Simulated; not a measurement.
# Cl2FH3W: molecular dynamics

Aim: follow the molecule's vibrations and see whether its bonds hold. The start is relaxed first. Runs: 166 steps of 0.25 fs under a Langevin thermostat at 400 K; 166 steps of 0.5 fs under a Langevin thermostat at 300 K; 166 steps of 0.5 fs at constant energy, with velocities drawn for 1500 K.

Program: an electronic-structure code. Level of theory: RKS PBE0-D4/def2-SVP. These are calculated values, not measurements.

### 1 The starting structure

Bond lengths: W1–H2 1.720 Å, W1–H3 1.720 Å, W1–Cl4 2.390 Å, W1–F5 1.850 Å, W1–H6 1.720 Å, W1–Cl7 2.390 Å. Angles (14 of 15 angles, heavy atoms first): Cl4–W1–F5 90.0°, Cl4–W1–Cl7 90.0°, F5–W1–Cl7 90.0°, H2–W1–Cl4 90.0°, H2–W1–F5 90.0°, H2–W1–Cl7 180.0°, H3–W1–Cl4 90.0°, H3–W1–F5 180.0°, H3–W1–Cl7 90.0°, Cl4–W1–H6 180.0°, F5–W1–H6 90.0°, H6–W1–Cl7 90.0°, H2–W1–H3 90.0°, H2–W1–H6 90.0°.

Structure file:

```xyz
7

W     0.0000    0.0000    0.0000
H     0.0000    0.0000    1.7200
H     1.7200    0.0000    0.0000
Cl    0.0000    2.3900    0.0000
F    -1.8500    0.0000    0.0000
H     0.0000   -1.7200    0.0000
Cl    0.0000    0.0000   -2.3900
```

### 2 Preparing the start

Input file input.yaml:

```yaml
crystal:
  periodic: [false, false, false]
  atoms:
    - { symbol: W, position_ang: [0.0, 0.0, 0.0] }
    - { symbol: H, position_ang: [0.0, 0.0, 1.72] }
    - { symbol: H, position_ang: [1.72, 0.0, 0.0] }
    - { symbol: Cl, position_ang: [0.0, 2.39, 0.0] }
    - { symbol: F, position_ang: [-1.85, 0.0, 0.0] }
    - { symbol: H, position_ang: [0.0, -1.72, 0.0] }
    - { symbol: Cl, position_ang: [0.0, 0.0, -2.39] }
basis:
  gaussian: { orbitals: def2-SVP }
hamiltonian:
  xc: pbe0
  dispersion: d4
relax:
  f_tol: 0.02
  max_steps: 40
```

The run is started by

```
$ dft run input.yaml --threads 2 --pin off --max-ram 3072MiB --backend cpu --events-out ev --progress --plain --runs-dir out
```

The log of the run, shortened:

```text
Warning: RAYON_NUM_THREADS=2 ignored (pool sized by the plan → 2); use --threads N
[...]
Functional definition: PBE0
[...]
997 factors; integrals over basis functions are off by at most 2.0e-4 eV
[...]
mean field -29614.72259592 eV, -1088.3209818199 hartree, gradient 2.7e-5 eV, S^2 0.000000; 0 other end points of the search recorded, 0 dependent functions left out
[...]
reference -29614.72264479 eV, -1088.3209836160 hartree; 30, 30 occupied and 67, 67 virtual orbitals, 997 factors
relax step   1: F+E_penalty+E_count = -29614.89745538 eV  Δ(F+E_penalty+E_count) = +0.000e0 eV  max|allowed force component| = 3.556e0 eV/Å  Δτ_max = 0.0000 Å  (36 SCF iters, accepted)
[...]
relax step   7: F+E_penalty+E_count = -29617.89502907 eV  Δ(F+E_penalty+E_count) = -3.202e-3 eV  max|allowed force component| = 1.687e-1 eV/Å  Δτ_max = 0.0100 Å  (36 SCF iters, accepted)
[...]
relax step   8: F+E_penalty+E_count = -29617.89569315 eV  Δ(F+E_penalty+E_count) = -6.641e-4 eV  max|allowed force component| = 1.760e-2 eV/Å  Δτ_max = 0.0040 Å  (36 SCF iters, accepted)
997 factors; integrals over basis functions are off by at most 1.1e-3 eV
[...]
mean field -29617.72657559 eV, -1088.4313760368 hartree, gradient 2.7e-5 eV, S^2 0.000000; 1 other end points of the search recorded, 0 dependent functions left out
[...]
reference -29617.72662063 eV, -1088.4313776919 hartree; 30, 30 occupied and 67, 67 virtual orbitals, 997 factors
Total energy: -29617.89573819 eV, -1088.4375926478 hartree
Atom 0 at    -0.305876     0.294653    -0.294653 Å, force     0.011620    -0.003147     0.003147 eV/Å
Atom 1 at     0.135778    -0.111663     1.251602 Å, force    -0.005244     0.001761    -0.000642 eV/Å
Atom 2 at     1.290590    -0.035585     0.035585 Å, force    -0.015412    -0.001022     0.001022 eV/Å
Atom 3 at     0.305146     2.390946     0.343133 Å, force    -0.001660     0.006100     0.003292 eV/Å
Atom 4 at    -1.996561    -0.273617     0.273617 Å, force     0.017601    -0.001041     0.001041 eV/Å
Atom 5 at     0.135778    -1.251602     0.111663 Å, force    -0.005244     0.000642    -0.001761 eV/Å
Atom 6 at     0.305146    -0.343133    -2.390946 Å, force    -0.001660    -0.003292    -0.006100 eV/Å
Dipole moment:    -0.050267     0.126544    -0.126544 e Å
```

Wall time 28 s (2 threads of Arm Neoverse V1, shared host); peak memory 0.21 GiB.

Step by step:

```csv
step,energy from step 1 (eV),largest force component (eV/Å)
1,0.0000,3.5561
2,-1.1758,1.3133
3,-2.0403,1.7748
4,-2.7665,1.3139
5,-2.9724,0.4592
6,-2.9944,0.4167
7,-2.9976,0.1687
8,-2.9982,0.0176
```

Step 1 is the start.

After: Bond lengths: W1–H2 1.659 Å, W1–H3 1.663 Å, W1–Cl4 2.275 Å, W1–F5 1.872 Å, W1–H6 1.659 Å, W1–Cl7 2.275 Å. Angles (14 of 15 angles, heavy atoms first): Cl4–W1–F5 115.9°, Cl4–W1–Cl7 116.4°, F5–W1–Cl7 115.9°, H2–W1–Cl4 83.8°, H2–W1–F5 83.3°, H2–W1–Cl7 136.0°, H3–W1–Cl4 82.5°, H3–W1–F5 138.3°, H3–W1–Cl7 82.5°, Cl4–W1–H6 136.0°, F5–W1–H6 83.3°, H6–W1–Cl7 83.8°, H2–W1–H3 60.7°, H2–W1–H6 58.2°.

### 3 Run 1

166 steps of 0.25 fs under a Langevin thermostat at 400 K, from the relaxed start.

Input file input.yaml:

```yaml
crystal:
  periodic: [false, false, false]
  atoms:
    - { symbol: W, position_ang: [-0.305876, 0.294653, -0.294653] }
    - { symbol: H, position_ang: [0.135778, -0.111663, 1.251602] }
    - { symbol: H, position_ang: [1.29059, -0.035585, 0.035585] }
    - { symbol: Cl, position_ang: [0.305146, 2.390946, 0.343133] }
    - { symbol: F, position_ang: [-1.996561, -0.273617, 0.273617] }
    - { symbol: H, position_ang: [0.135778, -1.251602, 0.111663] }
    - { symbol: Cl, position_ang: [0.305146, -0.343133, -2.390946] }
basis:
  gaussian: { orbitals: def2-SVP }
hamiltonian:
  xc: pbe0
  dispersion: d4
md:
  timestep: 0.25
  n_steps: 166
  ensemble: nvt_langevin
  temperature: 400.0
  initial_velocities: maxwell_boltzmann
  seed: 301413
  friction: 0.05
```

The run is started by

```
$ dft run input.yaml --threads 2 --pin off --max-ram 3072MiB --backend cpu --events-out ev --progress --plain --runs-dir out
```

The log of the run, shortened:

```text
Warning: RAYON_NUM_THREADS=2 ignored (pool sized by the plan → 2); use --threads N
[...]
[... 1 set-up line as earlier in the session ...]
[...]
996 factors; integrals over basis functions are off by at most 2.8e-4 eV
[...]
mean field -29617.72655252 eV, -1088.4313751891 hartree, gradient 4.3e-5 eV, S^2 0.000000; 0 other end points of the search recorded, 0 dependent functions left out
[...]
reference -29617.72659752 eV, -1088.4313768428 hartree; 30, 30 occupied and 67, 67 virtual orbitals, 996 factors
md step     0: t =     0.00 fs  T =   342.9 K  F+E_penalty+E_count = -29617.89567009 eV  E_kin = 0.310224 eV  (31 SCF iters)
[...]
md step    21: t =     5.25 fs  T =   299.3 K  F+E_penalty+E_count = -29617.76838042 eV  E_kin = 0.270852 eV  (37 SCF iters, 5 dispersion substeps)
[...]
md step    42: t =    10.50 fs  T =   343.4 K  F+E_penalty+E_count = -29617.77990700 eV  E_kin = 0.310678 eV  (37 SCF iters, 5 dispersion substeps)
[...]
md step    63: t =    15.75 fs  T =   173.0 K  F+E_penalty+E_count = -29617.62249139 eV  E_kin = 0.156514 eV  (38 SCF iters, 5 dispersion substeps)
[...]
md step    82: t =    20.50 fs  T =   320.1 K  F+E_penalty+E_count = -29617.65098326 eV  E_kin = 0.289658 eV  (37 SCF iters, 5 dispersion substeps)
md step    83: t =    20.75 fs  T =   305.9 K  F+E_penalty+E_count = -29617.64189502 eV  E_kin = 0.276764 eV  (37 SCF iters, 5 dispersion substeps)
```

### 4 More of the same log: dynamics from the start

Output, continued, shortened:

```text
md step    84: t =    21.00 fs  T =   347.4 K  F+E_penalty+E_count = -29617.63423799 eV  E_kin = 0.314291 eV  (37 SCF iters, 5 dispersion substeps)
[...]
md step   104: t =    26.00 fs  T =   390.0 K  F+E_penalty+E_count = -29617.77522150 eV  E_kin = 0.352904 eV  (37 SCF iters, 5 dispersion substeps)
[...]
md step   124: t =    31.00 fs  T =   339.4 K  F+E_penalty+E_count = -29617.70431244 eV  E_kin = 0.307117 eV  (38 SCF iters, 5 dispersion substeps)
[...]
md step   144: t =    36.00 fs  T =   334.3 K  F+E_penalty+E_count = -29617.69912390 eV  E_kin = 0.302489 eV  (36 SCF iters, 5 dispersion substeps)
[...]
md step   164: t =    41.00 fs  T =   504.1 K  F+E_penalty+E_count = -29617.77247649 eV  E_kin = 0.456154 eV  (36 SCF iters, 5 dispersion substeps)
[...]
md step   165: t =    41.25 fs  T =   497.0 K  F+E_penalty+E_count = -29617.77038366 eV  E_kin = 0.449661 eV  (37 SCF iters, 5 dispersion substeps)
[...]
md step   166: t =    41.50 fs  T =   469.2 K  F+E_penalty+E_count = -29617.76807185 eV  E_kin = 0.424529 eV  (32 SCF iters, 5 dispersion substeps)
Total energy: -29617.76811749 eV, -1088.4329026737 hartree
Atom 0 at    -0.263056     0.326817    -0.260993 Å, force    -0.725126    -1.973314     0.516762 eV/Å
Atom 1 at     0.051718    -0.544188     1.136766 Å, force    -0.202274     0.269636    -0.259204 eV/Å
Atom 2 at     1.267005     0.155760     0.336674 Å, force     0.127770     0.079963    -0.038313 eV/Å
Atom 3 at     0.307892     2.442843     0.334197 Å, force    -0.009043     0.085016    -0.043582 eV/Å
Atom 4 at    -2.013143    -0.225043     0.338963 Å, force     1.278062     0.557128    -0.558527 eV/Å
Atom 5 at     0.498724    -1.195574    -0.251840 Å, force    -0.255517     0.670544     0.109216 eV/Å
Atom 6 at     0.197715    -0.215490    -2.453762 Å, force    -0.213872     0.311027     0.273648 eV/Å
Dipole moment:     0.074071     0.107490    -0.050746 e Å
```

Run time: 8.5 min. Hardware: 2 threads of Arm Neoverse V1, shared host; peak memory 0.21 GiB.

### 5 What the atoms did

The trajectory, every 12 steps (energies from step 0):

```csv
time (fs),T (K),potential energy change (meV/atom)
0.0,343,0.0
3.0,460,8.6
6.0,270,18.9
9.0,334,16.4
12.0,293,24.4
15.0,183,39.2
18.0,312,30.1
21.0,347,37.3
24.0,433,24.9
27.0,397,18.0
30.0,332,25.2
33.0,287,27.6
36.0,334,28.1
39.0,428,22.3
41.5,469,18.2
```

time (fs), T (K) and a bar:
```
      0.0        343 ################
      1.8        447 ############################
      3.5        449 ############################
      5.5        322 #############
      7.2        335 ###############
      9.0        334 ###############
     10.8        331 ##############
     12.8        273 ########
     14.5        246 #####
     16.2        204 
     18.0        312 ############
     19.8        357 #################
     21.8        344 ################
     23.5        391 #####################
     25.2        374 ###################
     27.0        397 ######################
     28.8        322 #############
     30.8        332 ###############
     32.5        331 ##############
     34.2        247 #####
     36.0        334 ###############
     38.0        336 ###############
     39.8        461 #############################
     41.5        469 ##############################
```

### 6 Snapshots as a file

Positions (Å) and forces (eV/Å):

```xyz
7
time_fs=5.2 T=299 dE=0.1273
W    -0.307    0.297   -0.286    1.122   -1.514   -0.831
H     0.187   -0.235    1.186   -0.084    0.030    0.316
H     1.307    0.022    0.011   -0.015    0.071    0.072
Cl    0.316    2.397    0.325   -0.087   -0.043    0.014
F    -1.988   -0.314    0.261    0.020   -0.075    0.181
H     0.312   -1.327   -0.002   -0.720    1.244   -0.165
Cl    0.306   -0.338   -2.420   -0.236    0.288    0.412
7
time_fs=10.5 T=343 dE=0.1158
W    -0.306    0.298   -0.280    1.333   -0.036   -1.355
H     0.169   -0.339    1.166   -0.143    0.151    0.203
H     1.359    0.124    0.045   -0.606   -0.049   -0.005
Cl    0.322    2.411    0.319   -0.152   -0.094    0.016
F    -1.979   -0.342    0.247   -0.017   -0.105    0.213
H     0.341   -1.195   -0.073   -0.036   -0.274    0.045
Cl    0.302   -0.331   -2.454   -0.377    0.408    0.882
7
time_fs=15.5 T=162 dE=0.2750
W    -0.305    0.299   -0.275    1.058   -0.482   -0.388
H     0.218   -0.481    1.209   -0.729    0.890   -0.930
H     1.311    0.215    0.109    0.053   -0.334    0.043
Cl    0.328    2.406    0.318   -0.215    0.068   -0.024
F    -1.981   -0.358    0.237    0.090   -0.102    0.216
H     0.382   -1.160   -0.042    0.169   -0.523   -0.156
Cl    0.290   -0.317   -2.484   -0.425    0.482    1.239
7
time_fs=20.8 T=306 dE=0.2538
W    -0.294    0.301   -0.275    0.479   -0.284   -2.527
H     0.103   -0.451    1.044    0.202   -0.531    1.736
H     1.300    0.193    0.182    0.022   -0.151    0.035
Cl    0.334    2.405    0.325   -0.231    0.124   -0.019
F    -1.975   -0.357    0.246    0.216    0.091    0.101
H     0.455   -1.199   -0.049   -0.373    0.366   -0.440
Cl    0.271   -0.295   -2.493   -0.315    0.385    1.115
7
time_fs=26.0 T=390 dE=0.1204
W    -0.281    0.301   -0.275    0.130   -1.071   -0.589
H     0.010   -0.501    1.139    0.057    0.145    0.115
H     1.273    0.085    0.250    0.104    0.260    0.044
Cl    0.335    2.414    0.334   -0.128   -0.061   -0.035
F    -1.977   -0.335    0.271    0.359    0.371   -0.228
H     0.486   -1.167   -0.136   -0.266    0.011   -0.194
Cl    0.244   -0.270   -2.486   -0.257    0.344    0.887
7
time_fs=31.0 T=339 dE=0.1914
W    -0.273    0.309   -0.270    0.052   -1.646    0.335
H    -0.051   -0.517    1.198    0.172    0.352   -0.630
H     1.269   -0.043    0.289   -0.169    0.680   -0.120
Cl    0.321    2.428    0.333    0.036   -0.109    0.042
F    -1.972   -0.316    0.295    0.309    0.549   -0.443
H     0.470   -1.165   -0.247   -0.154   -0.194    0.157
Cl    0.217   -0.251   -2.478   -0.245    0.368    0.659
7
time_fs=36.2 T=345 dE=0.1965
W    -0.268    0.320   -0.268   -0.656   -0.659   -0.684
H    -0.096   -0.483    1.113    0.543   -0.485    0.682
H     1.294   -0.004    0.303   -0.467    0.557   -0.151
Cl    0.310    2.438    0.335    0.099   -0.030    0.066
F    -1.985   -0.276    0.320    0.627    0.642   -0.605
H     0.439   -1.159   -0.278    0.055   -0.318    0.270
Cl    0.209   -0.232   -2.466   -0.201    0.292    0.423
7
time_fs=41.5 T=469 dE=0.1276
W    -0.263    0.327   -0.261   -0.725   -1.973    0.517
H     0.052   -0.544    1.137   -0.202    0.270   -0.259
H     1.267    0.156    0.337    0.128    0.080   -0.038
Cl    0.308    2.443    0.334   -0.009    0.085   -0.044
F    -2.013   -0.225    0.339    1.278    0.557   -0.558
H     0.499   -1.196   -0.252   -0.256    0.670    0.109
Cl    0.198   -0.215   -2.454   -0.214    0.311    0.274
```

On run 1: Against a set 400 K the second half averages 355 K with a spread of 63 K. The bonding pattern survives the run.

### 7 Run 2

166 steps of 0.5 fs under a Langevin thermostat at 300 K, starting from the last frame of an earlier run, with new velocities. H is given a mass of 3.016 u.

Input file input.yaml:

```yaml
crystal:
  periodic: [false, false, false]
  atoms:
    - { symbol: W, position_ang: [-0.263056, 0.326817, -0.260993] }
    - { symbol: H, position_ang: [0.051718, -0.544188, 1.136766] }
    - { symbol: H, position_ang: [1.267005, 0.15576, 0.336674] }
    - { symbol: Cl, position_ang: [0.307892, 2.442843, 0.334197] }
    - { symbol: F, position_ang: [-2.013143, -0.225043, 0.338963] }
    - { symbol: H, position_ang: [0.498724, -1.195574, -0.25184] }
    - { symbol: Cl, position_ang: [0.197715, -0.21549, -2.453762] }
basis:
  gaussian: { orbitals: def2-SVP }
hamiltonian:
  xc: pbe0
  dispersion: d4
md:
  timestep: 0.5
  n_steps: 166
  ensemble: nvt_langevin
  temperature: 300.0
  initial_velocities: maxwell_boltzmann
  seed: 852074
  friction: 0.001
  masses: [{ species: H, mass: 3.016 }]
```

The run is started by

```
$ dft run input.yaml --threads 2 --pin off --max-ram 3072MiB --backend cpu --events-out ev --progress --plain --runs-dir out
```

The log of the run, shortened:

```text
Warning: RAYON_NUM_THREADS=2 ignored (pool sized by the plan → 2); use --threads N
[...]
[... 1 set-up line as earlier in the session ...]
[...]
1001 factors; integrals over basis functions are off by at most 3.3e-4 eV
[...]
mean field -29617.60038635 eV, -1088.4267386677 hartree, gradient 2.7e-5 eV, S^2 0.000000; 0 other end points of the search recorded, 0 dependent functions left out
[...]
reference -29617.60043200 eV, -1088.4267403455 hartree; 30, 30 occupied and 67, 67 virtual orbitals, 1001 factors
md step     0: t =     0.00 fs  T =   257.1 K  F+E_penalty+E_count = -29617.76807378 eV  E_kin = 0.232668 eV  (31 SCF iters)
[...]
md step    21: t =    10.50 fs  T =   210.1 K  F+E_penalty+E_count = -29617.73810017 eV  E_kin = 0.190058 eV  (36 SCF iters, 5 dispersion substeps)
[...]
md step    42: t =    21.00 fs  T =   122.7 K  F+E_penalty+E_count = -29617.64475541 eV  E_kin = 0.111014 eV  (38 SCF iters, 5 dispersion substeps)
[...]
md step    63: t =    31.50 fs  T =   224.9 K  F+E_penalty+E_count = -29617.73973712 eV  E_kin = 0.203498 eV  (36 SCF iters, 5 dispersion substeps)
[...]
md step    82: t =    41.00 fs  T =   378.9 K  F+E_penalty+E_count = -29617.87631592 eV  E_kin = 0.342793 eV  (36 SCF iters, 5 dispersion substeps)
md step    83: t =    41.50 fs  T =   375.9 K  F+E_penalty+E_count = -29617.87860609 eV  E_kin = 0.340088 eV  (36 SCF iters, 5 dispersion substeps)
```

### 8 The log goes on: dynamics from the last frame of an earlier run

Output, continued, shortened:

```text
md step    84: t =    42.00 fs  T =   384.9 K  F+E_penalty+E_count = -29617.87855026 eV  E_kin = 0.348299 eV  (37 SCF iters, 5 dispersion substeps)
[...]
md step   104: t =    52.00 fs  T =   382.6 K  F+E_penalty+E_count = -29617.88190285 eV  E_kin = 0.346190 eV  (37 SCF iters, 5 dispersion substeps)
[...]
md step   124: t =    62.00 fs  T =   399.7 K  F+E_penalty+E_count = -29617.90353302 eV  E_kin = 0.361626 eV  (36 SCF iters, 5 dispersion substeps)
[...]
md step   144: t =    72.00 fs  T =   402.0 K  F+E_penalty+E_count = -29617.92511770 eV  E_kin = 0.363739 eV  (36 SCF iters, 7 dispersion substeps)
[...]
md step   164: t =    82.00 fs  T =   486.4 K  F+E_penalty+E_count = -29618.00735357 eV  E_kin = 0.440097 eV  (34 SCF iters, 7 dispersion substeps)
[...]
md step   165: t =    82.50 fs  T =   486.8 K  F+E_penalty+E_count = -29618.00641520 eV  E_kin = 0.440478 eV  (34 SCF iters, 7 dispersion substeps)
[...]
md step   166: t =    83.00 fs  T =   483.8 K  F+E_penalty+E_count = -29618.00325593 eV  E_kin = 0.437783 eV  (32 SCF iters, 7 dispersion substeps)
Total energy: -29618.00330190 eV, -1088.4415455410 hartree
Atom 0 at    -0.258519     0.261449    -0.244515 Å, force    -0.393269     0.714330    -0.869229 eV/Å
Atom 1 at    -0.380782    -1.154107     0.619291 Å, force     0.353021     0.052184     0.379110 eV/Å
Atom 2 at     0.967789     0.071176     0.866692 Å, force     0.066827    -0.192679    -0.025186 eV/Å
Atom 3 at     0.324730     2.411255     0.231145 Å, force     0.132657    -0.068126     0.169157 eV/Å
Atom 4 at    -2.051857     0.175750     0.220598 Å, force    -0.369981    -0.196460     0.066724 eV/Å
Atom 5 at     0.870309    -0.891218    -0.563577 Å, force     0.176357    -0.428262     0.203643 eV/Å
Atom 6 at    -0.201301     0.032326    -2.511906 Å, force     0.034387     0.119013     0.075780 eV/Å
Dipole moment:     0.104793    -0.017396    -0.006879 e Å
```

Wall time 8.4 min (2 threads of Arm Neoverse V1, shared host); peak memory 0.21 GiB.

### 9 Frames and traces

One step in 7; energies are changes from step 0:

```csv
time (fs),T (K),potential energy change (meV/atom)
0.0,257,0.0
3.5,277,-3.1
7.0,190,6.9
10.5,210,4.3
14.0,245,-1.4
17.5,192,7.0
21.0,123,17.6
24.5,149,15.2
28.0,223,5.1
31.5,225,4.0
35.0,229,4.2
38.5,347,-8.6
42.0,385,-15.8
45.5,339,-10.6
49.0,330,-9.9
52.5,394,-17.6
56.0,410,-23.3
59.5,399,-19.3
63.0,422,-21.3
66.5,477,-28.9
70.0,448,-26.4
73.5,385,-20.4
77.0,409,-23.9
80.5,478,-32.9
83.0,484,-33.6
```

time (fs), T (K) and a bar:
```
      0.0        257 ###########
      3.5        277 #############
      7.0        190 ######
     11.0        218 ########
     14.5        244 ##########
     18.0        182 #####
     21.5        118 
     25.5        172 ####
     29.0        231 #########
     32.5        215 ########
     36.0        249 ###########
     39.5        369 #####################
     43.5        370 #####################
     47.0        309 ################
     50.5        346 ###################
     54.0        414 ########################
     57.5        421 #########################
     61.5        388 ######################
     65.0        458 ############################
     68.5        467 #############################
     72.0        402 #######################
     76.0        387 ######################
     79.5        461 ############################
     83.0        484 ##############################
```

(Continued in part 2 of 2.)
